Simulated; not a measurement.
# TiNbC2: the cost of one run

Method: DFT PBE, scalar-relativistic, plane waves, PAW.

## 1. The structure to begin with

It takes space group R-3m (No. 166, trigonal). The conventional cell has a = 3.130 Å, b = 3.130 Å, c = 15.290 Å, α = 90.00°, β = 90.00°, γ = 120.00°. Around Ti (site symmetry -3m) lie 6 C at 2.19 Å. Nb (site symmetry -3m) has 6 C at 2.23 Å as nearest neighbours. C (site symmetry 3m) has 3 Ti at 2.19 Å and 3 Nb at 2.23 Å as nearest neighbours.

As a file:

```cif
data_structure
_symmetry_space_group_name_H-M 'R-3m:H'
_symmetry_Int_Tables_number 166
_cell_length_a 3.1304
_cell_length_b 3.1304
_cell_length_c 15.2901
_cell_angle_alpha 90.000
_cell_angle_beta 90.000
_cell_angle_gamma 120.000
_cell_volume 129.76
loop_
_atom_site_label
_atom_site_type_symbol
_atom_site_symmetry_multiplicity
_atom_site_Wyckoff_symbol
_atom_site_fract_x
_atom_site_fract_y
_atom_site_fract_z
_atom_site_occupancy
Ti1 Ti 3 b 0.33333 0.66667 0.16667 1
Nb1 Nb 3 a 0.00000 0.00000 0.00000 1
C1 C 6 c 0.66667 0.33333 0.08576 1
```

This is candidate A: structure listed in a database for this formula (R-3m, No. 166).

(A quick probe on a coarse mesh, which set the mesh and smearing, is not shown.)

## 3. Relaxing cell and atoms (candidate A)

File input.yaml:

```yaml
crystal:
  lattice:
    - [1.5652178648, 0.9036789556, 5.0966946444]
    - [-1.5652178648, 0.9036789556, 5.0966946444]
    - [0.0, -1.8073579111, 5.0966946444]
  atoms:
    - { symbol: Ti, position: [0.5, 0.5, 0.5] }
    - { symbol: Nb, position: [0.0, 0.0, 0.0] }
    - { symbol: C, position: [0.7524312, 0.7524312, 0.7524312] }
    - { symbol: C, position: [0.2475688, 0.2475688, 0.2475688] }
basis:
  ecutwfc: 420
kpoints:
  mp_grid: { grid: [18, 18, 18] }
hamiltonian:
  xc: pbe
scf:
  occupations: { method: gaussian, width: 0.1 }
output:
  forces: true
  stress: true
  eigenvalues: true
relax:
  adjacent_minimum: "off"
  f_tol: 0.01
  max_steps: 80
  cell: { stress_tol: 0.05 }
```

Command:

```console
$ dft run input.yaml --threads 1 --pin off --max-ram 2560MiB --backend cpu --events-out ev --progress --plain --runs-dir out
```

What time and memory should one allow on 1 thread of Arm Neoverse V1, shared host?

About 2.5 min, with a peak of 0.73 GiB.
